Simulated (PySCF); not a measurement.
# FrC (quartet): changing the method

Aim: see what other levels and later steps give for FrC (quartet).

The runs use PySCF 2.14.0; method and basis as typed in the scripts.

5 further runs of the same task are left out: 1 for a known fault of the program, 4 that didn't finish.

## 1. Where the work starts

FrC (quartet): 2 atoms, charge 0, spin multiplicity 4.

Bond lengths: Fr1–C2 2.769 Å.

## 2. The base run

The input, input.py:

```python
from pyscf import gto, scf, mp

mol = gto.M(
    atom='Fr 0 0 0; C 0 0 2.769',
    basis='jorge-dzp',
    charge=0,
    spin=3,
    verbose=3,
)
mf = scf.UHF(mol)
mf.kernel()
mp.MP2(mf, frozen=35).kernel()
mf.dip_moment()
print('orbital energies (hartree):', [e[max(0, n-3):n+3].round(4) for e, n in zip(mf.mo_energy, mol.nelec)])
```

Command:

```
python input.py
```

Standard output:

```text
converged SCF energy = -22502.8421711226  <S^2> = 3.7550298  2S+1 = 4.0025141
E(UMP2) = -22502.9670706382  E_corr = -0.124899515582132
E(SCS-UMP2) = -22502.9579310225  E_corr = -0.115759899891575
Dipole moment(X, Y, Z, Debye): -0.00000,  0.00000, -9.83043
orbital energies (hartree): [array([-0.255 , -0.255 , -0.2509,  0.0247,  0.1891,  0.1891]), array([-0.6036, -0.6026, -0.3682,  0.0283,  0.1868,  0.1868])]
```

Wall time 2.6 s (1 thread, shared host).

It gives: E(SCF) = -22502.842171 Eh, E(MP2) − E(SCF) = -0.12490 Eh, ⟨S²⟩ = 3.755, μ = 9.83 D (of the SCF density).

No relativity is included for the heavy element. The bond length is a typed value, not an optimised one. The quartet is typed in the script; nothing here shows that it is the ground state.

## 3. Frozen orbitals none

Edit 1 changes frozen orbitals: 35 → none.

input.py, as its differences from that of step 2:

```diff
@@ -11,3 +11,3 @@
 mf.kernel()
-mp.MP2(mf, frozen=35).kernel()
+mp.MP2(mf).kernel()
 mf.dip_moment()
```

Command:

```
python input.py
```

Standard output:

```text
converged SCF energy = -22502.8421711226  <S^2> = 3.7550298  2S+1 = 4.0025141
E(UMP2) = -22503.0011254754  E_corr = -0.158954352807242
E(SCS-UMP2) = -22502.996132976  E_corr = -0.153961853372751
Dipole moment(X, Y, Z, Debye): -0.00000,  0.00000, -9.83043
orbital energies (hartree): [array([-0.255 , -0.255 , -0.2509,  0.0247,  0.1891,  0.1891]), array([-0.6036, -0.6026, -0.3682,  0.0283,  0.1868,  0.1868])]
```

It took 3 s on 1 thread, shared host.

This run: E(SCF) = -22502.842171 Eh (no change), E(MP2) − E(SCF) = -0.15895 Eh, ⟨S²⟩ = 3.755, μ = 9.83 D (of the SCF density).

## 4. Population analysis

Edit 2 changes step after the SCF: mp2 → analyze.

The input, input.py:

```python
from pyscf import gto, scf

mol = gto.M(
    atom='Fr 0 0 0; C 0 0 2.769',
    basis='jorge-dzp',
    charge=0,
    spin=3,
    verbose=3,
)
mf = scf.UHF(mol)
mf.kernel()
mf.analyze()
print('orbital energies (hartree):', [e[max(0, n-3):n+3].round(4) for e, n in zip(mf.mo_energy, mol.nelec)])
```

Command:

```
python input.py
```

Standard output:

```text
converged SCF energy = -22502.8421711226  <S^2> = 3.7550298  2S+1 = 4.0025141
**** MO energy ****
                             alpha | beta                alpha | beta
MO #1   energy= -3309.45363724804  | -3309.45358717167  occ= 1 | 1
MO #2   energy= -573.082814883006  | -573.082751485747  occ= 1 | 1
MO #3   energy= -552.687895172884  | -552.687827279028  occ= 1 | 1
MO #4   energy= -552.687861747852  | -552.687827279015  occ= 1 | 1
MO #5   energy= -552.68786174784   | -552.687807199857  occ= 1 | 1
MO #6   energy= -143.513241216876  | -143.513160975639  occ= 1 | 1
MO #7   energy= -133.420420957018  | -133.420363058033  occ= 1 | 1
MO #8   energy= -133.42029837536   | -133.420237146695  occ= 1 | 1
MO #9   energy= -133.420298375358  | -133.42023714669   occ= 1 | 1
MO #10  energy= -115.455136336982  | -115.455094695064  occ= 1 | 1
MO #11  energy= -115.455136336978  | -115.455094695063  occ= 1 | 1
MO #12  energy= -115.455027729846  | -115.454986595195  occ= 1 | 1
MO #13  energy= -115.455027729834  | -115.454986595184  occ= 1 | 1
MO #14  energy= -115.455010070425  | -115.454950463656  occ= 1 | 1
MO #15  energy= -35.695311024172   | -35.6951488748111  occ= 1 | 1
MO #16  energy= -31.1735634103026  | -31.1734277942754  occ= 1 | 1
MO #17  energy= -31.1735634102991  | -31.1734277942698  occ= 1 | 1
MO #18  energy= -31.1730649315878  | -31.1729710077579  occ= 1 | 1
MO #19  energy= -22.4528464400547  | -22.4527524519667  occ= 1 | 1
MO #20  energy= -22.4528464400489  | -22.4527524519655  occ= 1 | 1
MO #21  energy= -22.4525843907854  | -22.4524553147811  occ= 1 | 1
MO #22  energy= -22.4525011368414  | -22.4524149595996  occ= 1 | 1
MO #23  energy= -22.4525011368301  | -22.452414959589   occ= 1 | 1
MO #24  energy= -11.3129431881261  | -11.3128680704423  occ= 1 | 1
MO #25  energy= -11.312943188121   | -11.3128680704354  occ= 1 | 1
MO #26  energy= -11.3126046489521  | -11.3125447336108  occ= 1 | 1
MO #27  energy= -11.3126046489448  | -11.3125447336004  occ= 1 | 1
MO #28  energy= -11.3124020921949  | -11.3123380447087  occ= 1 | 1
MO #29  energy= -11.3124020921808  | -11.3123380446979  occ= 1 | 1
MO #30  energy= -11.3123351649963  | -11.3122675287406  occ= 1 | 1
MO #31  energy= -11.1208927637977  | -11.0699963132404  occ= 1 | 1
MO #32  energy= -7.60829870616031  | -7.60782340293623  occ= 1 | 1
MO #33  energy= -5.84439344847156  | -5.84401315322271  occ= 1 | 1
MO #34  energy= -5.84439344846398  | -5.84401315322204  occ= 1 | 1
MO #35  energy= -5.84206299514332  | -5.84163719446598  occ= 1 | 1
MO #36  energy= -2.70584196407865  | -2.70555308568005  occ= 1 | 1
MO #37  energy= -2.70584196407726  | -2.70555308567921  occ= 1 | 1
MO #38  energy= -2.70349206152305  | -2.70311139962063  occ= 1 | 1
MO #39  energy= -2.70349206151807  | -2.70311139962058  occ= 1 | 1
MO #40  energy= -2.70277959489087  | -2.70220265878311  occ= 1 | 1
MO #41  energy= -1.10545881506362  | -1.10126774750203  occ= 1 | 1
MO #42  energy= -0.729374509034709 | -0.603605612048633 occ= 1 | 1
MO #43  energy= -0.607284644151645 | -0.603605612042775 occ= 1 | 1
MO #44  energy= -0.607284644150075 | -0.602566018989363 occ= 1 | 1
MO #45  energy= -0.57926107807393  | -0.368216662365677 occ= 1 | 1
MO #46  energy= -0.255033115986551 | 0.0282792396505478 occ= 1 | 0
MO #47  energy= -0.255033115975606 | 0.186837829836304  occ= 1 | 0
MO #48  energy= -0.250933001597349 | 0.186837829853669  occ= 1 | 0
MO #49  energy= 0.0246804098621585 | 0.191159598149273  occ= 0 | 0
MO #50  energy= 0.189128223535811  | 0.19115959815969   occ= 0 | 0
MO #51  energy= 0.189128223541481  | 0.213272640555255  occ= 0 | 0
MO #52  energy= 0.21642166726551   | 0.297646439773449  occ= 0 | 0
MO #53  energy= 0.216421667281284  | 0.297646439781247  occ= 0 | 0
MO #54  energy= 0.239298431242231  | 0.307055102661054  occ= 0 | 0
MO #55  energy= 0.524105813141347  | 0.543575217259643  occ= 0 | 0
MO #56  energy= 0.524105813141488  | 0.543575217261654  occ= 0 | 0
MO #57  energy= 0.538937683546235  | 0.560778044840507  occ= 0 | 0
MO #58  energy= 0.660579063479867  | 0.742993524664982  occ= 0 | 0
MO #59  energy= 0.660579063480977  | 0.815896579643711  occ= 0 | 0
MO #60  energy= 0.673067854246479  | 0.815896579650922  occ= 0 | 0
MO #61  energy= 0.708041465487314  | 0.84117256498824   occ= 0 | 0
MO #62  energy= 1.01851337354478   | 1.11314184452165   occ= 0 | 0
MO #63  energy= 1.65027289572759   | 1.81691686583601   occ= 0 | 0
MO #64  energy= 1.65027289573229   | 1.81691686583703   occ= 0 | 0
MO #65  energy= 1.66511618808307   | 1.83088243857801   occ= 0 | 0
MO #66  energy= 1.66511618808789   | 1.83088243858374   occ= 0 | 0
MO #67  energy= 1.79785329011737   | 1.94329045204148   occ= 0 | 0
MO #68  energy= 2.84143756488962   | 2.84235369336403   occ= 0 | 0
MO #69  energy= 2.84143756489205   | 2.84235369337625   occ= 0 | 0
MO #70  energy= 2.91864693267432   | 2.92112570990659   occ= 0 | 0
MO #71  energy= 19.4807879277787   | 19.5222607065507   occ= 0 | 0
MO #72  energy= 7025.75206619406   | 7025.75213124441   occ= 0 | 0

To work with the spin densities directly, `use mulliken_meta_spin()` only printing them here.

 ** Mulliken spin pop alpha/beta on meta-lowdin orthogonal AOs **
 ** Mulliken Spin Density (per atom)  **
spin density of  0 Fr =      0.03473
spin density of  1 C =      2.96527
 ** Mulliken pop alpha/beta on meta-lowdin orthogonal AOs **
 ** Mulliken atomic charges   ( Nelec_alpha | Nelec_beta ) **
charge of  0Fr =      0.87817  (    43.07828     43.04355 )
charge of  1C =     -0.87817  (     4.92172      1.95645 )
Dipole moment(X, Y, Z, Debye): -0.00000,  0.00000, -9.83043
orbital energies (hartree): [array([-0.255 , -0.255 , -0.2509,  0.0247,  0.1891,  0.1891]), array([-0.6036, -0.6026, -0.3682,  0.0283,  0.1868,  0.1868])]
```

Wall time 2.4 s (1 thread, shared host).

This run: E(SCF) = -22502.842171 Eh (no change), ⟨S²⟩ = 3.755, μ = 9.83 D.

## 5. Slater, (UKS)

Edit 3 changes functional: none (Hartree–Fock) → slater,; SCF type: UHF → UKS; step after the SCF: mp2 → analyze.

The input, input.py:

```python
from pyscf import gto, dft

mol = gto.M(
    atom='Fr 0 0 0; C 0 0 2.769',
    basis='jorge-dzp',
    charge=0,
    spin=3,
    verbose=3,
)
mf = dft.UKS(mol, xc='slater,')
mf.kernel()
mf.analyze()
print('orbital energies (hartree):', [e[max(0, n-3):n+3].round(4) for e, n in zip(mf.mo_energy, mol.nelec)])
```

Command:

```
python input.py
```

Standard output:

```text
converged SCF energy = -22486.99680061  <S^2> = 3.7552091  2S+1 = 4.0026037
**** MO energy ****
                             alpha | beta                alpha | beta
MO #1   energy= -3283.3494571134   | -3283.34944270921  occ= 1 | 1
MO #2   energy= -562.49388725906   | -562.493859942139  occ= 1 | 1
MO #3   energy= -543.272657332362  | -543.272623207008  occ= 1 | 1
MO #4   energy= -543.272638339502  | -543.272623206993  occ= 1 | 1
MO #5   energy= -543.272638339489  | -543.272619680195  occ= 1 | 1
MO #6   energy= -138.206714300045  | -138.206692605513  occ= 1 | 1
MO #7   energy= -128.677155159271  | -128.677140244276  occ= 1 | 1
MO #8   energy= -128.676982838806  | -128.676959160616  occ= 1 | 1
MO #9   energy= -128.67698283879   | -128.676959160595  occ= 1 | 1
MO #10  energy= -111.494425948217  | -111.494398809547  occ= 1 | 1
MO #11  energy= -111.494425948209  | -111.494398809545  occ= 1 | 1
MO #12  energy= -111.494371807802  | -111.494350621598  occ= 1 | 1
MO #13  energy= -111.494359006961  | -111.494337870286  occ= 1 | 1
MO #14  energy= -111.49435900695   | -111.494337870281  occ= 1 | 1
MO #15  energy= -32.7469545380782  | -32.7469076219472  occ= 1 | 1
MO #16  energy= -28.5660474679933  | -28.5659941439395  occ= 1 | 1
MO #17  energy= -28.5660474679897  | -28.5659941439307  occ= 1 | 1
MO #18  energy= -28.5655924536327  | -28.5655642747025  occ= 1 | 1
MO #19  energy= -20.3701068935686  | -20.3700475484945  occ= 1 | 1
MO #20  energy= -20.3701068553536  | -20.3700475102796  occ= 1 | 1
MO #21  energy= -20.3700362680915  | -20.369997646781   occ= 1 | 1
MO #22  energy= -20.3698554795158  | -20.3698149765687  occ= 1 | 1
MO #23  energy= -20.3698554795126  | -20.369814976568   occ= 1 | 1
MO #24  energy= -9.99172419912239  | -9.99165838484049  occ= 1 | 1
MO #25  energy= -9.99172419911768  | -9.99165838483304  occ= 1 | 1
MO #26  energy= -9.9914488526623   | -9.99140073298262  occ= 1 | 1
MO #27  energy= -9.99144868186169  | -9.99140056211069  occ= 1 | 1
MO #28  energy= -9.99128437293463  | -9.99124316682621  occ= 1 | 1
MO #29  energy= -9.99128437292886  | -9.99124316681979  occ= 1 | 1
MO #30  energy= -9.99123056715932  | -9.99119104241538  occ= 1 | 1
MO #31  energy= -9.67534430332116  | -9.63318903820006  occ= 1 | 1
MO #32  energy= -6.46775178444999  | -6.46758778516272  occ= 1 | 1
MO #33  energy= -4.91215377431753  | -4.91198446700146  occ= 1 | 1
MO #34  energy= -4.91215377431023  | -4.91198446699658  occ= 1 | 1
MO #35  energy= -4.90958842056886  | -4.90941649334225  occ= 1 | 1
MO #36  energy= -2.18940824281466  | -2.18919261341812  occ= 1 | 1
MO #37  energy= -2.18940746414286  | -2.18919183353595  occ= 1 | 1
MO #38  energy= -2.18698867297151  | -2.18676717288205  occ= 1 | 1
MO #39  energy= -2.18698867296509  | -2.18676717287739  occ= 1 | 1
MO #40  energy= -2.18620313427445  | -2.18596807531576  occ= 1 | 1
MO #41  energy= -0.768540604862473 | -0.765547599279742 occ= 1 | 1
MO #42  energy= -0.417178712968237 | -0.394503030363785 occ= 1 | 1
MO #43  energy= -0.397972003411153 | -0.394503030357473 occ= 1 | 1
MO #44  energy= -0.397972003408316 | -0.38916378694864  occ= 1 | 1
MO #45  energy= -0.324527682790693 | -0.190439919075297 occ= 1 | 1
MO #46  energy= -0.0644191377689279 | -0.0125705475931657 occ= 1 | 0
MO #47  energy= -0.0644191377681086 | 0.0529304300299534 occ= 1 | 0
MO #48  energy= -0.0558240155425685 | 0.0529304300347531 occ= 1 | 0
MO #49  energy= -0.0229316394977879 | 0.0676519575933856 occ= 0 | 0
MO #50  energy= 0.0788238493548403 | 0.0854344044499472 occ= 0 | 0
MO #51  energy= 0.078823952309454  | 0.0854344489673576 occ= 0 | 0
MO #52  energy= 0.101060686184739  | 0.141713481020368  occ= 0 | 0
MO #53  energy= 0.101060686188249  | 0.141713481023957  occ= 0 | 0
MO #54  energy= 0.126437595169596  | 0.157695250724629  occ= 0 | 0
MO #55  energy= 0.352789364036651  | 0.376839468919143  occ= 0 | 0
MO #56  energy= 0.352789364047136  | 0.376839468934908  occ= 0 | 0
MO #57  energy= 0.364793591793184  | 0.388175680064142  occ= 0 | 0
MO #58  energy= 0.451071531722627  | 0.552983637002952  occ= 0 | 0
MO #59  energy= 0.451071531725715  | 0.552983637004898  occ= 0 | 0
MO #60  energy= 0.4656116665507    | 0.553516519916981  occ= 0 | 0
MO #61  energy= 0.50079889854252   | 0.569286224955553  occ= 0 | 0
MO #62  energy= 0.784017677733502  | 0.893790765690662  occ= 0 | 0
MO #63  energy= 1.35993826286162   | 1.51938386886981   occ= 0 | 0
MO #64  energy= 1.35994918343403   | 1.51939346049762   occ= 0 | 0
MO #65  energy= 1.37508500821914   | 1.53324335459389   occ= 0 | 0
MO #66  energy= 1.37508500822039   | 1.53324335459966   occ= 0 | 0
MO #67  energy= 1.49765556046748   | 1.64587178398016   occ= 0 | 0
MO #68  energy= 2.43190686591913   | 2.43473543100455   occ= 0 | 0
MO #69  energy= 2.43190686592202   | 2.43473543101209   occ= 0 | 0
MO #70  energy= 2.50484198751013   | 2.51147836136161   occ= 0 | 0
MO #71  energy= 18.3452745298291   | 18.4217183540677   occ= 0 | 0
MO #72  energy= 7004.77153941296   | 7004.77156567682   occ= 0 | 0

To work with the spin densities directly, `use mulliken_meta_spin()` only printing them here.

 ** Mulliken spin pop alpha/beta on meta-lowdin orthogonal AOs **
 ** Mulliken Spin Density (per atom)  **
spin density of  0 Fr =      0.12671
spin density of  1 C =      2.87329
 ** Mulliken pop alpha/beta on meta-lowdin orthogonal AOs **
 ** Mulliken atomic charges   ( Nelec_alpha | Nelec_beta ) **
charge of  0Fr =      0.75993  (    43.18339     43.05668 )
charge of  1C =     -0.75993  (     4.81661      1.94332 )
Dipole moment(X, Y, Z, Debye): -0.00000, -0.00000, -8.15509
orbital energies (hartree): [array([-0.0644, -0.0644, -0.0558, -0.0229,  0.0788,  0.0788]), array([-0.3945, -0.3892, -0.1904, -0.0126,  0.0529,  0.0529])]
```

Wall time 4.2 s (1 thread, shared host).

The functional (slater,) was meant as a poor choice, so the numbers below may not describe FrC (quartet) as the base run means it. This run: E(SCF) = -22486.996801 Eh, ⟨S²⟩ = 3.755, μ = 8.16 D.

## 6. Revtpss (UKS)

Edit 4 changes functional: none (Hartree–Fock) → revtpss; SCF type: UHF → UKS; step after the SCF: mp2 → analyze.

The input, input.py:

```python
from pyscf import gto, dft

mol = gto.M(
    atom='Fr 0 0 0; C 0 0 2.769',
    basis='jorge-dzp',
    charge=0,
    spin=3,
    verbose=3,
)
mf = dft.UKS(mol, xc='revtpss')
mf.kernel()
mf.analyze()
print('orbital energies (hartree):', [e[max(0, n-3):n+3].round(4) for e, n in zip(mf.mo_energy, mol.nelec)])
```

Command:

```
python input.py
```

Standard output:

```text
converged SCF energy = -22504.3205975086  <S^2> = 3.7532635  2S+1 = 4.0016314
**** MO energy ****
                             alpha | beta                alpha | beta
MO #1   energy= -3287.41375980124  | -3287.4137367038   occ= 1 | 1
MO #2   energy= -563.102795575348  | -563.102762034337  occ= 1 | 1
MO #3   energy= -543.486429852184  | -543.486380945942  occ= 1 | 1
MO #4   energy= -543.48640044382   | -543.486380945926  occ= 1 | 1
MO #5   energy= -543.486400443805  | -543.486372890641  occ= 1 | 1
MO #6   energy= -138.482758105803  | -138.482732977222  occ= 1 | 1
MO #7   energy= -128.83726113897   | -128.837237969173  occ= 1 | 1
MO #8   energy= -128.837102194419  | -128.837073665214  occ= 1 | 1
MO #9   energy= -128.837102194401  | -128.837073665194  occ= 1 | 1
MO #10  energy= -111.618375310932  | -111.618339926801  occ= 1 | 1
MO #11  energy= -111.618375310908  | -111.618339926769  occ= 1 | 1
MO #12  energy= -111.618313191917  | -111.618280508205  occ= 1 | 1
MO #13  energy= -111.618303349548  | -111.618273820852  occ= 1 | 1
MO #14  energy= -111.618303349543  | -111.618273820841  occ= 1 | 1
MO #15  energy= -32.9792685160234  | -32.9792248228184  occ= 1 | 1
MO #16  energy= -28.7401520998691  | -28.7400995409325  occ= 1 | 1
MO #17  energy= -28.740152099862   | -28.7400995409292  occ= 1 | 1
MO #18  energy= -28.7396762373221  | -28.7396398845803  occ= 1 | 1
MO #19  energy= -20.5103473640437  | -20.5102840919418  occ= 1 | 1
MO #20  energy= -20.510347322642   | -20.5102840503724  occ= 1 | 1
MO #21  energy= -20.5102469365532  | -20.5101946213003  occ= 1 | 1
MO #22  energy= -20.5100841787503  | -20.510036136649   occ= 1 | 1
MO #23  energy= -20.5100841787482  | -20.5100361366462  occ= 1 | 1
MO #24  energy= -10.0764948795626  | -10.0764119571049  occ= 1 | 1
MO #25  energy= -10.0764948795559  | -10.0764119570999  occ= 1 | 1
MO #26  energy= -10.0762100440394  | -10.0761455871278  occ= 1 | 1
MO #27  energy= -10.0762098587364  | -10.0761454016581  occ= 1 | 1
MO #28  energy= -10.0760374424115  | -10.0759765063638  occ= 1 | 1
MO #29  energy= -10.0760374424081  | -10.0759765063567  occ= 1 | 1
MO #30  energy= -10.0759805196901  | -10.0759194910063  occ= 1 | 1
MO #31  energy= -9.94467489702856  | -9.91069572197725  occ= 1 | 1
MO #32  energy= -6.57925254494446  | -6.57906451764951  occ= 1 | 1
MO #33  energy= -5.01133806547298  | -5.01115699775633  occ= 1 | 1
MO #34  energy= -5.01133806547035  | -5.01115699775471  occ= 1 | 1
MO #35  energy= -5.00878239513673  | -5.00855028065314  occ= 1 | 1
MO #36  energy= -2.27038582274193  | -2.2701253564224   occ= 1 | 1
MO #37  energy= -2.27038489481798  | -2.27012441411964  occ= 1 | 1
MO #38  energy= -2.2680640877425   | -2.26771667467846  occ= 1 | 1
MO #39  energy= -2.26806408774084  | -2.26771667467333  occ= 1 | 1
MO #40  energy= -2.26725284653752  | -2.26686464726475  occ= 1 | 1
MO #41  energy= -0.822207518015846 | -0.820169398611805 occ= 1 | 1
MO #42  energy= -0.466572312713041 | -0.446079428857284 occ= 1 | 1
MO #43  energy= -0.448549396560481 | -0.446079428849844 occ= 1 | 1
MO #44  energy= -0.448549396555142 | -0.441764443964069 occ= 1 | 1
MO #45  energy= -0.377817070549286 | -0.263490692943471 occ= 1 | 1
MO #46  energy= -0.0917204891038965 | -0.0258237223987035 occ= 1 | 0
MO #47  energy= -0.0917204891034843 | 0.0158829575995566 occ= 1 | 0
MO #48  energy= -0.0844245565154616 | 0.0158829576063106 occ= 1 | 0
MO #49  energy= -0.0316269162233294 | 0.029610649930369  occ= 0 | 0
MO #50  energy= 0.059409174390481  | 0.0613246357546828 occ= 0 | 0
MO #51  energy= 0.0594100190970685 | 0.0613248351825231 occ= 0 | 0
MO #52  energy= 0.0822473568301179 | 0.110099179059164  occ= 0 | 0
MO #53  energy= 0.0822473568332554 | 0.110099179074674  occ= 0 | 0
MO #54  energy= 0.107438760164433  | 0.128829222838725  occ= 0 | 0
MO #55  energy= 0.351393413748408  | 0.368018167959518  occ= 0 | 0
MO #56  energy= 0.351393413756755  | 0.368018167963438  occ= 0 | 0
MO #57  energy= 0.36179949809619   | 0.377867648919115  occ= 0 | 0
MO #58  energy= 0.460720548135443  | 0.540667155275003  occ= 0 | 0
MO #59  energy= 0.460720548144018  | 0.546463505209373  occ= 0 | 0
MO #60  energy= 0.473648125347871  | 0.54646350521865   occ= 0 | 0
MO #61  energy= 0.497998544129654  | 0.566769898971803  occ= 0 | 0
MO #62  energy= 0.788347654086156  | 0.893430794147472  occ= 0 | 0
MO #63  energy= 1.37042413818969   | 1.54543042967384   occ= 0 | 0
MO #64  energy= 1.3704569649123    | 1.54543198467751   occ= 0 | 0
MO #65  energy= 1.38477541816069   | 1.56067693383898   occ= 0 | 0
MO #66  energy= 1.3847754181654    | 1.56067693384932   occ= 0 | 0
MO #67  energy= 1.5129322943539    | 1.67895958383134   occ= 0 | 0
MO #68  energy= 2.44787376747662   | 2.44970982095458   occ= 0 | 0
MO #69  energy= 2.44787376748414   | 2.44970982096644   occ= 0 | 0
MO #70  energy= 2.52100507801331   | 2.52612950573345   occ= 0 | 0
MO #71  energy= 18.4820347572058   | 18.5338276813      occ= 0 | 0
MO #72  energy= 7007.97797258698   | 7007.97802689844   occ= 0 | 0

To work with the spin densities directly, `use mulliken_meta_spin()` only printing them here.

 ** Mulliken spin pop alpha/beta on meta-lowdin orthogonal AOs **
 ** Mulliken Spin Density (per atom)  **
spin density of  0 Fr =      0.12190
spin density of  1 C =      2.87810
 ** Mulliken pop alpha/beta on meta-lowdin orthogonal AOs **
 ** Mulliken atomic charges   ( Nelec_alpha | Nelec_beta ) **
charge of  0Fr =      0.79725  (    43.16233     43.04042 )
charge of  1C =     -0.79725  (     4.83767      1.95958 )
Dipole moment(X, Y, Z, Debye): -0.00000,  0.00000, -8.58394
orbital energies (hartree): [array([-0.0917, -0.0917, -0.0844, -0.0316,  0.0594,  0.0594]), array([-0.4461, -0.4418, -0.2635, -0.0258,  0.0159,  0.0159])]
```

It took 11 s on 1 thread, shared host.

Result: E(SCF) = -22504.320598 Eh, ⟨S²⟩ = 3.753, μ = 8.58 D.

## 7. SCF alone

Edit 5 changes step after the SCF: mp2 → none.

input.py, as its differences from that of step 2:

```diff
@@ -1,2 +1,2 @@
-from pyscf import gto, scf, mp
+from pyscf import gto, scf
 
@@ -11,3 +11,2 @@
 mf.kernel()
-mp.MP2(mf, frozen=35).kernel()
 mf.dip_moment()
```

Command:

```
python input.py
```

Standard output:

```text
converged SCF energy = -22502.8421711226  <S^2> = 3.7550298  2S+1 = 4.0025141
Dipole moment(X, Y, Z, Debye): -0.00000,  0.00000, -9.83043
orbital energies (hartree): [array([-0.255 , -0.255 , -0.2509,  0.0247,  0.1891,  0.1891]), array([-0.6036, -0.6026, -0.3682,  0.0283,  0.1868,  0.1868])]
```

Wall time 2.2 s (1 thread, shared host).

Outcome: E(SCF) = -22502.842171 Eh (no change), ⟨S²⟩ = 3.755, μ = 9.83 D.

## 8. Side by side

```csv
run,E(SCF) (hartree),from base (eV),"gap, α spin (eV)",SCF dipole (D),after the SCF
base,-22502.842171,0,7.50,9.83,"MP2 correlation -3.399 eV, core frozen"
frozen orbitals none,-22502.842171,0.0000,7.50,9.83,MP2 correlation -4.325 eV
population analysis,-22502.842171,0.0000,7.50,9.83,n/a
"slater, (UKS) (poor choice)",-22486.996801,not comparable,0.90,8.16,n/a
revtpss (UKS),-22504.320598,not comparable,1.44,8.58,n/a
SCF alone,-22502.842171,0.0000,7.50,9.83,n/a
```

Wall time on 1 thread, shared host, start-up included: base 2.6 s; frozen orbitals none 3 s; population analysis 2.4 s; slater, (UKS) (poor choice) 4.2 s; revtpss (UKS) 11 s; SCF alone 2.2 s.

**Reading.** Total energies of different functionals can't be compared with each other; differences within one functional can. The dearest run is “revtpss (UKS)”, at 11 s against 2.6 s. Rows marked «poor choice» come from settings spoiled on purpose.
